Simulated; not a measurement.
# Al2BSb3: one candidate of a structure search, part 3 of 3

The task: take a trial cell of Al2BSb3 to zero force and stress.

DFT PBE, scalar-relativistic, plane waves, PAW. The steps go on from the part before.

## (4) Final relaxation

The end of the coarse run is made exact in the group found at a tolerance of 0.06 Å and reduced to its primitive cell.

Input file input.yaml:

```yaml
crystal:
  lattice:
    - [-2.074522653, 2.074522653, 9.0600557625]
    - [2.074522653, -2.074522653, 9.0600557625]
    - [2.074522653, 2.074522653, -9.0600557625]
  atoms:
    - { symbol: Al, position: [0.9099193346, 0.4099193346, 0.5] }
    - { symbol: Al, position: [0.5900806654, 0.0900806654, 0.5] }
    - { symbol: B, position: [0.25, 0.75, 0.5] }
    - { symbol: Sb, position: [0.681308496, 0.681308496, 0.0] }
    - { symbol: Sb, position: [0.0, 0.0, 0.0] }
    - { symbol: Sb, position: [0.318691504, 0.318691504, 0.0] }
basis:
  ecutwfc: 420
kpoints:
  mp_grid: { grid: [12, 12, 12] }
hamiltonian:
  xc: pbe
scf:
  occupations: { method: gaussian, width: 0.01 }
output:
  forces: true
  stress: true
  eigenvalues: true
  write_density: true
  write_potential: true
  elf: true
  volumetric_format: npy
relax:
  adjacent_minimum: "off"
  f_tol: 0.01
  max_steps: 80
  cell: { stress_tol: 0.05 }
```

Started as:

```
> dft run input.yaml --threads 1 --pin off --max-ram 2560MiB --backend cpu --events-out ev --progress --plain --runs-dir out
```

What it wrote:

```text
Warning: RAYON_NUM_THREADS=1 ignored (pool sized by the plan → 1); use --threads N
basis.fft_grid_basis auto: the FFT boxes are laid along the combinations [[1, -1, 0], [0, 1, 0], [1, 0, 1]] of the cell's own vectors, 5.868, 9.523 and 4.149 Å long. The dense box has 40×64×30 points. Along the cell's own vectors, as sized, it would have 64×64×64, 3.41 times as many. Of the 8 symmetry operations that the crystal satisfies within crystal.symmetry.tolerance (time reversal apart; of a slab, those that keep its plane) the dense box along the cell's own vectors carries 8, and the one as laid loses 7 of those. basis.fft_grid_basis: typed keeps the cell's own vectors: state it where this run's energies or levels are differenced outside the engine with another run's, or held beside a run that keeps those vectors. Those combinations have planes normal to reciprocal vector 3, as the cell's own vectors have. Each planar average written beside output.write_density, output.write_potential has a row for each plane of the box: 30. The volumetric files lie along those combinations, not along the cell's own vectors: a cube or XSF file states them, and fields.json those of NumPy files.
[... 10 set-up lines as earlier in the session ...]
Crystal: 6 atoms, lattice volume = 155.965 Å³
Basis set: ecut = 420 eV, 3027 PW (Γ), FFT grids on a1−a2, a2, a1+a3, exchange–correlation on 80×128×60 points (8 copies of the dense FFT grid, shifted against one another)
Bands: 33, of which v1, the nominal top of the filled ones, is band 27 counted from 1 (26 counted from 0)
[... 1 set-up line as earlier in the session ...]
Space group: I-4m2 (ITA 119), of the structure as read, at distance tolerance 5.4e-5 Å
k-points: 163 of 1728 (time reversal used)
[... 10 set-up lines as earlier in the session ...]
SCF iter   1: F=—  HF=-20683.440314 eV  |F-HF|=—  |Δ(HF+E_count)|=         —  Δρ=2.63e-3  dr2=3.08e-2  ethr=1.77e-3  ⟨swp⟩=7.5  Hψ=24964  notcnv=0
preconditioner: auto → Resta (q_TF=auto, 2.286 Å⁻¹)  ε∞=4.8  [insulator: Δε(μ)=0.149 eV  Ē_g=7.479 eV  σ=0.010 eV  W_gap=1.00  n_scr=34 (ndim 8)  ℏωp=14.6 eV  f_vac=0.012  D(μ)=0.00/eV (n_scr^D=0)  ε∞_Penn≈4.8]
SCF iter   2: F=—  HF=-20683.433102 eV  |F-HF|=—  |Δ(HF+E_count)|=   7.21e-3  Δρ=1.05e-3  dr2=3.92e-3  ethr=5.70e-5  ⟨swp⟩=3.8  Hψ=12173  notcnv=0  defer=263
SCF iter   3: F=—  HF=-20683.432455 eV  |F-HF|=—  |Δ(HF+E_count)|=   6.47e-4  Δρ=4.51e-4  dr2=6.76e-4  ethr=7.26e-6  ⟨swp⟩=2.3  Hψ=7448  notcnv=0  defer=263
SCF iter   4: F=—  HF=-20683.432506 eV  |F-HF|=—  |Δ(HF+E_count)|=   5.10e-5  Δρ=1.49e-4  dr2=6.67e-5  ethr=1.25e-6  ⟨swp⟩=2.0  Hψ=7445  notcnv=0  defer=263
SCF iter   5: F=—  HF=-20683.432555 eV  |F-HF|=—  |Δ(HF+E_count)|=   4.95e-5  Δρ=4.69e-5  dr2=6.26e-6  ethr=1.24e-7  ⟨swp⟩=2.0  Hψ=7075  notcnv=0  defer=263
SCF iter   6: F=—  HF=-20683.432563 eV  |F-HF|=—  |Δ(HF+E_count)|=   7.82e-6  Δρ=1.06e-5  dr2=2.54e-7  ethr=1.16e-8  ⟨swp⟩=2.0  Hψ=7074  notcnv=0  defer=263
SCF iter   7: F=-20683.432563 eV  HF=-20683.432563 eV  |F-HF|=3.34e-9  |Δ(HF+E_count)|=   2.72e-7  Δρ=3.72e-6  dr2=2.89e-8  ethr=1.85e-10  ⟨swp⟩=14.7  Hψ=43249  notcnv=0
SCF 1 converged in 7 iterations: F = -20683.432563 eV  dr2 = 2.89e-8
relax step   1: F+E_penalty+E_count = -20683.43256321 eV  Δ(F+E_penalty+E_count) = +0.000e0 eV  max|allowed force component| = 1.961e-3 eV/Å  Δτ_max = 0.0000 Å  P = +0.015 GPa  Ω = 155.965 Å³  (7 SCF iters, dr2 threshold 1.00e-7 eV, accepted)
Crystal: 6 atoms, lattice volume = 156.009 Å³
Basis set: ecut = 420 eV, 3059 PW (Γ), FFT grids on a1−a2, a2, a1+a3, exchange–correlation on 80×128×60 points (8 copies of the dense FFT grid, shifted against one another)
[... 2 set-up lines as earlier in the session ...]
iter 1 solved again at ethr=8.09e-8 eV; its pass at ethr=3.10e-3 eV (dr2=4.37e-5 eV) is discarded
SCF iter   1: F=—  HF=-20683.432666 eV  |F-HF|=—  |Δ(HF+E_count)|=         —  Δρ=1.81e-4  dr2=3.60e-5  ethr=8.09e-8  ⟨swp⟩=3.2  Hψ=32980  notcnv=0
preconditioner: auto → Resta (q_TF=auto, 2.286 Å⁻¹)  ε∞=4.8  [insulator: Δε(μ)=0.115 eV  Ē_g=7.478 eV  σ=0.010 eV  W_gap=1.00  n_scr=34 (ndim 8)  ℏωp=14.6 eV  f_vac=0.008  D(μ)=0.00/eV (n_scr^D=0)  ε∞_Penn≈4.8]
SCF iter   2: F=—  HF=-20683.432638 eV  |F-HF|=—  |Δ(HF+E_count)|=   2.88e-5  Δρ=1.08e-4  dr2=1.39e-5  ethr=6.66e-8  ⟨swp⟩=1.0  Hψ=5379  notcnv=0
SCF iter   3: F=—  HF=-20683.432642 eV  |F-HF|=—  |Δ(HF+E_count)|=   4.52e-6  Δρ=9.35e-6  dr2=1.68e-7  ethr=2.57e-8  ⟨swp⟩=2.0  Hψ=6455  notcnv=0
SCF iter   4: F=-20683.432642 eV  HF=-20683.432642 eV  |F-HF|=2.78e-8  |Δ(HF+E_count)|=   1.33e-7  Δρ=3.97e-6  dr2=2.74e-8  ethr=9.51e-11  ⟨swp⟩=9.5  Hψ=33907  notcnv=0
SCF 2 converged in 4 iterations: F = -20683.432642 eV  dr2 = 2.74e-8
relax step   2: F+E_penalty+E_count = -20683.43264218 eV  Δ(F+E_penalty+E_count) = -7.897e-5 eV  max|allowed force component| = 2.190e-2 eV/Å  Δτ_max = 0.0018 Å  P = -0.014 GPa  Ω = 156.009 Å³  energy of the carried Pulay correction = -1.186e-5 eV  (4 SCF iters, dr2 threshold 5.14e-8 eV, accepted)
Crystal: 6 atoms, lattice volume = 156.007 Å³
Basis set: ecut = 420 eV, 3051 PW (Γ), FFT grids on a1−a2, a2, a1+a3, exchange–correlation on 80×128×60 points (8 copies of the dense FFT grid, shifted against one another)
iter 1 solved again at ethr=4.10e-8 eV; its pass at ethr=3.10e-3 eV (dr2=2.21e-5 eV) is discarded
SCF iter   1: F=—  HF=-20683.432770 eV  |F-HF|=—  |Δ(HF+E_count)|=         —  Δρ=1.52e-4  dr2=2.03e-5  ethr=4.10e-8  ⟨swp⟩=3.2  Hψ=30421  notcnv=0
preconditioner: auto → Resta (q_TF=auto, 2.286 Å⁻¹)  ε∞=4.8  [insulator: Δε(μ)=0.107 eV  Ē_g=7.478 eV  σ=0.010 eV  W_gap=1.00  n_scr=34 (ndim 8)  ℏωp=14.6 eV  f_vac=0.008  D(μ)=0.00/eV (n_scr^D=0)  ε∞_Penn≈4.8]
SCF iter   2: F=—  HF=-20683.432735 eV  |F-HF|=—  |Δ(HF+E_count)|=   3.51e-5  Δρ=7.85e-5  dr2=6.54e-6  ethr=3.76e-8  ⟨swp⟩=1.0  Hψ=5389  notcnv=0
SCF iter   3: F=—  HF=-20683.432735 eV  |F-HF|=—  |Δ(HF+E_count)|=   8.20e-8  Δρ=2.00e-5  dr2=7.56e-7  ethr=1.21e-8  ⟨swp⟩=2.0  Hψ=5993  notcnv=0
SCF iter   4: F=-20683.432735 eV  HF=-20683.432735 eV  |F-HF|=1.98e-8  |Δ(HF+E_count)|=   1.83e-8  Δρ=3.99e-6  dr2=2.82e-8  ethr=5.55e-11  ⟨swp⟩=7.1  Hψ=34525  notcnv=0
SCF 3 converged in 4 iterations: F = -20683.432735 eV  dr2 = 2.82e-8
relax step   3: F+E_penalty+E_count = -20683.43273504 eV  Δ(F+E_penalty+E_count) = -9.286e-5 eV  max|allowed force component| = 1.278e-2 eV/Å  Δτ_max = 0.0031 Å  P = -0.015 GPa  Ω = 156.007 Å³  energy of the carried Pulay correction = -1.145e-5 eV  (4 SCF iters, dr2 threshold 3.00e-8 eV, accepted)
Crystal: 6 atoms, lattice volume = 155.980 Å³
iter 1 solved again at ethr=6.11e-9 eV; its pass at ethr=3.10e-3 eV (dr2=3.30e-6 eV) is discarded
SCF iter   1: F=—  HF=-20683.432796 eV  |F-HF|=—  |Δ(HF+E_count)|=         —  Δρ=6.24e-5  dr2=3.67e-6  ethr=6.11e-9  ⟨swp⟩=3.0  Hψ=27939  notcnv=0
preconditioner: auto → Resta (q_TF=auto, 2.286 Å⁻¹)  ε∞=4.8  [insulator: Δε(μ)=0.111 eV  Ē_g=7.479 eV  σ=0.010 eV  W_gap=1.00  n_scr=34 (ndim 8)  ℏωp=14.6 eV  f_vac=0.008  D(μ)=0.00/eV (n_scr^D=0)  ε∞_Penn≈4.8]
SCF iter   2: F=—  HF=-20683.432762 eV  |F-HF|=—  |Δ(HF+E_count)|=   3.39e-5  Δρ=3.26e-5  dr2=1.12e-6  ethr=6.11e-9  ⟨swp⟩=1.2  Hψ=5461  notcnv=0
SCF iter   3: F=—  HF=-20683.432762 eV  |F-HF|=—  |Δ(HF+E_count)|=   8.43e-8  Δρ=8.11e-6  dr2=1.27e-7  ethr=2.07e-9  ⟨swp⟩=1.8  Hψ=5654  notcnv=0
SCF iter   4: F=-20683.432762 eV  HF=-20683.432762 eV  |F-HF|=2.39e-9  |Δ(HF+E_count)|=   7.51e-9  Δρ=1.58e-6  dr2=5.01e-9  ethr=1.89e-11  ⟨swp⟩=7.1  Hψ=33822  notcnv=0
SCF 4 converged in 4 iterations: F = -20683.432762 eV  dr2 = 5.01e-9
relax step   4: F+E_penalty+E_count = -20683.43276206 eV  Δ(F+E_penalty+E_count) = -2.702e-5 eV  max|allowed force component| = 6.109e-4 eV/Å  Δτ_max = 0.0012 Å  P = -0.001 GPa  Ω = 155.980 Å³  energy of the carried Pulay correction = -3.868e-6 eV  (4 SCF iters, dr2 threshold 1.02e-8 eV, accepted)
[... 1 set-up line as earlier in the session ...]
iter 1 solved again at ethr=8.18e-7 eV; its pass at ethr=3.10e-3 eV (dr2=4.41e-4 eV) is discarded
SCF iter   1: F=—  HF=-20683.432773 eV  |F-HF|=—  |Δ(HF+E_count)|=         —  Δρ=5.48e-6  dr2=6.08e-8  ethr=8.18e-7  ⟨swp⟩=3.1  Hψ=38196  notcnv=0
eigensolver tolerance schedule: the retry pair's looser diagonalisation over-reported the residual by 7256.67 of it (diagonalisation noise at an unbounded share of the residual, at the tolerance the schedule requests for it); recorded, not acted on — ethr = c·dr2/N_el stays at c = 1.0e-1
SCF iter   2: F=—  HF=-20683.432770 eV  |F-HF|=—  |Δ(HF+E_count)|=   2.41e-6  Δρ=2.76e-6  dr2=1.75e-8  ethr=1.13e-10  ⟨swp⟩=3.7  Hψ=11961  notcnv=0
SCF iter   3: F=—  HF=-20683.432770 eV  |F-HF|=—  |Δ(HF+E_count)|=  6.22e-10  Δρ=1.84e-6  dr2=6.57e-9  ethr=3.25e-11  ⟨swp⟩=2.1  Hψ=6664  notcnv=0
SCF iter   4: F=—  HF=-20683.432770 eV  |F-HF|=—  |Δ(HF+E_count)|=   2.66e-9  Δρ=4.68e-7  dr2=4.08e-10  ethr=1.22e-11  ⟨swp⟩=2.0  Hψ=7143  notcnv=0
SCF iter   5: F=—  HF=-20683.432770 eV  |F-HF|=—  |Δ(HF+E_count)|=  3.89e-10  Δρ=4.82e-7  dr2=5.71e-10  ethr=1.00e-12  ⟨swp⟩=2.0  Hψ=9773  notcnv=0
SCF iter   6: F=—  HF=-20683.432770 eV  |F-HF|=—  |Δ(HF+E_count)|=  8.00e-11  Δρ=2.30e-7  dr2=1.50e-10  ethr=1.00e-12  ⟨swp⟩=2.0  Hψ=6027  notcnv=0
SCF iter   7: F=-20683.432770 eV  HF=-20683.432770 eV  |F-HF|=2.18e-11  |Δ(HF+E_count)|=  3.27e-11  Δρ=1.14e-7  dr2=3.16e-11  ethr=1.00e-12  ⟨swp⟩=6.0  Hψ=23084  notcnv=0
SCF 5 converged in 7 iterations: F = -20683.432770 eV  dr2 = 3.16e-11
relax step   5: F+E_penalty+E_count = -20683.43277034 eV  Δ(F+E_penalty+E_count) = -8.281e-6 eV  max|allowed force component| = 6.108e-4 eV/Å  Δτ_max = 0.0000 Å  P = -0.001 GPa  Ω = 155.980 Å³  stress off target by 1.58e-3 GPa  SCF on the basis re-selected at this cell (its energy is not comparable with the rows above)  (7 SCF iters)
basis re-selected at this cell: Δ(F+E_penalty+E_count) = -8.281e-6 eV, ΔP = -0.000 GPa vs the last step (what re-selecting the basis moved, of the pressure what is left beyond the Pulay correction that the steps carried, after the strain that the cell walked since its last selection, with what the two solves' SCF thresholds leave and, on support functions, any second-order correction that the steps lacked; it is no measure of the basis error at this ecutwfc). This SCF's stress stands 1.58e-3 GPa from its target on what of the cell is left free (relax.cell.stress_tol is 5.00e-2 GPa) and its largest allowed force component is 6.11e-4 eV/Å (relax.f_tol is 1.00e-2 eV/Å): within both
SCF converged after 7 iterations
Free energy (F): -20683.432770 eV
Harris-Foulkes:  -20683.432770 eV  (|F-HF|=2.18e-11)
Internal energy: -20683.432770 eV  (E = F + TS)
E sigma→0 (E₀):  -20683.432770 eV
Fermi energy:    7.290477 eV
--- Per-component energies (eV) ---
  E_band       = -591.119634
  E_kinetic    = 708.752413
  E_local      = -5706.436165  (includes V_loc(G=0)·N_el)
  E_nonlocal   = 1124.698585
  E_hartree    = 2583.174664
  E_xc         = -522.982751
  E_vxc        = -379.876958  (∫ρ·V_xc dr)
  E_paw        = -14745.650097  (= ΣΔE_a)
  E_vpaw       = -1504.606517  (= ΣTr[D̂ρ^β])
  E_aug_tail   = -0.000011  (compensation charges beyond the density's cutoff)
  E_ewald      = -4124.989408
  E_smearing   = -0.000000  (= −TS)
  E_closure    = 0.000000  (closes the sum)
  Σ components = -20683.432770   (vs F -20683.432770, Δ=0.00e0)
--- Forces (eV/Å), atoms counted from 1 ---
  atom   1  Al     0.00000000    -0.00000000    -0.00061078
  atom   2  Al     0.00000000     0.00000000     0.00061078
  atom   3  B      0.00000000     0.00000000     0.00000000
  atom   4  Sb    -0.00000000     0.00000000    -0.00041750
  atom   5  Sb    -0.00000000     0.00000000    -0.00000000
  atom   6  Sb    -0.00000000     0.00000000     0.00041750
  max |Σ_I F_I| component: 2.08e-17 eV/Å
--- Stress (GPa, compression-positive) ---
       -0.001579       0.000000      -0.000000
        0.000000      -0.001579       0.000000
       -0.000000       0.000000      -0.001048
  P = ⅓ Tr σ = -0.0014 GPa (-0.014 kbar)
--- Band table (eV; the first three rows and the last of 163) ---
  k-point 0: bands = ["-21.6230", "-21.6230", "-21.6211", "-21.6203", "-21.6050", "-21.6050", "-21.5915", "-21.5903", "-21.5859", "-21.5787", "-21.3183", "-21.3183", "-21.3095", "-21.3038", "-21.2836", "-4.4990", "-3.0835", "-2.6192", "2.0129", "2.3860", "4.2788", "4.2788", "5.5296", "5.5296", "6.9522", "7.2349", "7.2349", "7.3455", "7.9594", "8.8934", "9.4785", "9.5757", "9.8348"]
  k-point 1: bands = ["-21.6237", "-21.6223", "-21.6205", "-21.6194", "-21.6061", "-21.6050", "-21.5910", "-21.5897", "-21.5857", "-21.5790", "-21.3184", "-21.3184", "-21.3086", "-21.3036", "-21.2839", "-4.4001", "-3.0107", "-2.5652", "1.8925", "2.2651", "4.0894", "4.2239", "5.2541", "5.3229", "6.3464", "6.6440", "6.8916", "7.9576", "8.4125", "9.4994", "9.5623", "10.0025", "10.0569"]
  k-point 2: bands = ["-21.6254", "-21.6204", "-21.6188", "-21.6175", "-21.6087", "-21.6048", "-21.5897", "-21.5882", "-21.5852", "-21.5801", "-21.3189", "-21.3188", "-21.3063", "-21.3028", "-21.2845", "-4.1073", "-2.8031", "-2.4204", "1.5523", "1.9953", "3.6750", "3.9685", "4.9423", "5.0656", "5.1294", "5.9983", "6.2790", "8.8916", "9.0793", "9.4104", "10.2908", "10.8076", "10.9217"]
  k-point 162: bands = ["-21.6230", "-21.6230", "-21.6211", "-21.6203", "-21.6050", "-21.6050", "-21.5915", "-21.5903", "-21.5859", "-21.5787", "-21.3183", "-21.3183", "-21.3095", "-21.3039", "-21.2836", "-4.3816", "-3.6214", "-1.9409", "0.7704", "4.2142", "4.2142", "4.3962", "5.0446", "5.9470", "5.9470", "6.6157", "6.6157", "7.7523", "7.9247", "9.0269", "9.3546", "10.3917", "10.7302"]
--- Relaxed structure (4 steps of the walk, 4 accepted, 1 SCFs on fresh bases) ---
  F+E_penalty+E_count = -20683.43277034 eV   max|allowed force component| = 6.108e-4 eV/Å   (the final SCF, on the basis selected at the relaxed cell)
  cell:  # Å, volume = 155.9796 Å³
    - [-2.0723571793422195, 2.0723571793422195, 9.079847066533125]
    - [2.0723571793422195, -2.0723571793422195, 9.079847066533125]
    - [2.0723571793422195, 2.0723571793422195, -9.079847066533125]
  atoms:
    - { symbol: Al, position: [0.9099133481874008, 0.4099133481874008, 0.5] }
    - { symbol: Al, position: [0.5900866518125992, 0.09008665181259921, 0.5] }
    - { symbol: B, position: [0.25, 0.75, 0.5] }
    - { symbol: Sb, position: [0.6813150619650884, 0.6813150619650884, -4.402849598256474e-19] }
    - { symbol: Sb, position: [1.9944729570963784e-21, 1.9944729570973913e-21, 9.295801152567014e-34] }
    - { symbol: Sb, position: [0.31868493803491144, 0.31868493803491144, -2.0477498215554318e-19] }
```

Run time: 8.1 min. Hardware: 1 thread of Arm Neoverse V1, shared host; peak memory 0.86 GiB.

Relaxation path:

```csv
step,E - E(step 1) (eV/cell),largest force component (eV/Å),pressure (GPa),volume (Å³)
1,0.0000,0.0020,0.01,155.97
2,-0.0001,0.0219,-0.01,156.01
3,-0.0002,0.0128,-0.02,156.01
4,-0.0002,0.0006,0.00,155.98
5,-0.0002,0.0006,0.00,155.98
```

Step 1 is the start. Step 5 repeats the geometry before it on a plane-wave basis chosen anew for that cell, so its energy need not be comparable with the rows above.

Lengths and angles in the start's conventional setting:

|  | before | after | change |
| --- | --- | --- | --- |
| a (Å) | 4.149 | 4.145 | -0.1 % |
| b (Å) | 4.149 | 4.145 | -0.1 % |
| c (Å) | 18.120 | 18.160 | +0.2 % |
| volume (Å³/atom) | 25.99 | 26.00 | 0.0 % |
| shortest distance (Å) | 2.419 | 2.419 | 0.0 % |
| space group (0.01 Å) | I-4m2 | I-4m2 | same |

The run keeps the 8 symmetry operations of the start, so it could not have lowered the symmetry.

Axes a, b and c in the maps are those of this run's conventional cell (a, b, c = 4.145, 4.145, 18.160 Å).

Density in a lattice plane of the grid's cell (edges 4.14 and 18.16 Å, at 0.000 of the third edge), which holds Al and B and Sb.

Values in e/Å³, 12 rows by 6 columns:
```
 0.16  0.20  0.18  0.07  0.18  0.20
 0.01  0.03  0.09  0.14  0.09  0.03
 0.23  0.14  0.05  0.02  0.05  0.14
14.99  1.67  0.28  0.14  0.28  1.67
 0.09  0.13  0.15  0.07  0.15  0.13
 0.01  0.03  0.06  0.10  0.06  0.03
 0.09  0.06  0.03  0.02  0.03  0.06
14.99  1.63  0.18  0.09  0.18  1.63
 0.23  0.25  0.51  0.24  0.51  0.25
 0.01  0.02  0.06  0.09  0.06  0.02
 0.16  0.10  0.03  0.02  0.03  0.10
23.17  2.20  0.23  0.10  0.23  2.20
```
Columns run along the first of these edges and rows up along the second, over one cell in 6 and 12 even steps from the bottom left corner. Atoms in the plane (fractional): Al at (0.50, 0.91), Al at (0.50, 0.59), B at (0.50, 0.25), Sb at (0.00, 0.68), Sb at (0.00, 0.00), Sb at (0.00, 0.32).

ELF in the same plane.

Ten even steps from ' ' (0.00) to '@' (0.89):
```
--**@@::@@**
--++::::::++
  ..==++==..
      ..    
====      ==
  --++..++--
..==@@++@@==
++%%**--**%%
  ..--::--..
    ..::..  
            
++==      ==
..----..----
  ::%%##%%::
==**##  ##**
  ..==##==..
      ..    
--::      ::
--==--  --==
  ::**::**::
```
Columns run along the first of these edges and rows up along the second, over one cell in 6 and 20 even steps from the bottom left corner. Atoms in the plane (fractional): Al at (0.50, 0.91), Al at (0.50, 0.59), B at (0.50, 0.25), Sb at (0.00, 0.68), Sb at (0.00, 0.00), Sb at (0.00, 0.32).

Both are smooth fields of the valence electrons: close to the nuclei they are not physical.

The highest ELF values outside the cores: 0.93 on the Al–Sb line, 0.9 Å from Al; 0.88 on the B–Sb line, 0.9 Å from B.

## (5) A run with other settings

Input file input.yaml:

```yaml
crystal:
  lattice:
    - [-2.0723571793, 2.0723571793, 9.0798470665]
    - [2.0723571793, -2.0723571793, 9.0798470665]
    - [2.0723571793, 2.0723571793, -9.0798470665]
  atoms:
    - { symbol: Al, position: [0.9099133482, 0.4099133482, 0.5] }
    - { symbol: Al, position: [0.5900866518, 0.0900866518, 0.5] }
    - { symbol: B, position: [0.25, 0.75, 0.5] }
    - { symbol: Sb, position: [0.681315062, 0.681315062, 0.0] }
    - { symbol: Sb, position: [0.0, 0.0, 0.0] }
    - { symbol: Sb, position: [0.318684938, 0.318684938, 0.0] }
basis:
  ecutwfc: 420
kpoints:
  mp_grid: { grid: [12, 12, 12] }
hamiltonian:
  xc: pbe
scf:
  occupations: { method: gaussian, width: 0.01 }
  convergence: { dr2_threshold: 0.0001 }
  lower_state_search: light
output:
  forces: true
  eigenvalues: true
  stress: true
```

Started as:

```
> dft run input.yaml --threads 1 --pin off --max-ram 2560MiB --backend cpu --events-out ev --progress --plain --runs-dir out
```

What it wrote, cut to the lines that bear on the results:

```text
Warning: scf.convergence.dr2_threshold = 1e-4 eV is looser than this run's default, which is 1e-7 eV or tighter. The error in the forces grows as the threshold's square root, so leave the key out unless less accurate forces are enough
Warning: output.stress: scf.convergence.dr2_threshold = 1e-4 eV is looser than the 6e-10 eV advised for a printed stress (1e-10 eV for each atom of the cell: 6). What an SCF threshold leaves in a stress goes as its square root, and in the free energy as the threshold itself, and one [...]
Warning: RAYON_NUM_THREADS=1 ignored (pool sized by the plan → 1); use --threads N
[...]
[... 1 set-up line as earlier in the session ...]
[...]
SCF converged after 6 iterations
Free energy (F): -20683.432770 eV
[...]
E sigma→0 (E₀):  -20683.432770 eV
Fermi energy:    7.290617 eV
[...]
--- Forces (eV/Å), atoms counted from 1 ---
  atom   1  Al     0.00000000     0.00000000    -0.00065436
  atom   2  Al     0.00000000     0.00000000     0.00065436
  atom   3  B      0.00000000     0.00000000     0.00000000
  atom   4  Sb    -0.00000000     0.00000000    -0.00033599
  atom   5  Sb    -0.00000000     0.00000000     0.00000000
  atom   6  Sb    -0.00000000    -0.00000000     0.00033599
[...]
--- Stress (GPa, compression-positive) ---
       -0.001865       0.000000      -0.000000
        0.000000      -0.001865       0.000000
       -0.000000       0.000000      -0.001098
  P = ⅓ Tr σ = -0.0016 GPa (-0.016 kbar)
--- Band table (eV; the first three rows and the last of 163) ---
[...]
```

Wall time 81 s (1 thread of Arm Neoverse V1, shared host); peak memory 0.79 GiB.

## (6) A look at that input

This run ends as converged, with warnings (force scf threshold loose, stress scf threshold loose). Its log warns: «scf.convergence.dr2_threshold = 1e-4 eV is looser than this run's default, which is 1e-7 eV or tighter. The error in the forces grows as the threshold's square root ...»

The threshold asked is loose, but the program put off the close and ended at dr2 = 2.7e-7, so little accuracy was lost here.

The way back: delete scf.convergence.dr2_threshold (the default then holds).

| run | ending | energy change | pressure (GPa) | gap (eV) | force (eV/Å) | cycles | time |
| --- | --- | --- | --- | --- | --- | --- | --- |
| step 4 | converged | 0 | 0.0 | 0.11 | 0.00 | - | 8.1 min |
| altered | converged | 0.0 meV/atom | 0.0 | 0.11 | 0.00 | 6 | 81 s |


## (7) What came out

This closing draws on all 3 parts. Changes of volume or cell count from the first structure of part 1.

| quantity | value |
| --- | --- |
| symmetry at the end (tolerance 0.02 Å) | space group I-4m2 (No. 119) |
| conventional cell | a = 4.145 Å, b = 4.145 Å, c = 18.160 Å, α = 90.00°, β = 90.00°, γ = 90.00° |
| volume | 26.00 Å³/atom |
| energy over the elements | +0.16 eV/atom |
| gap on the mesh | 0.11 eV |

What this shows: The space group I-4m2 (No. 119) is kept, and the volume per atom grows by 20.7 % from the first guess. The formation energy is positive, so the separate elements lie lower. No finished test with a distortion of lower symmetry is shown, so the end may be a saddle point. Spin-orbit coupling is left out, which matters for the bands of Sb.
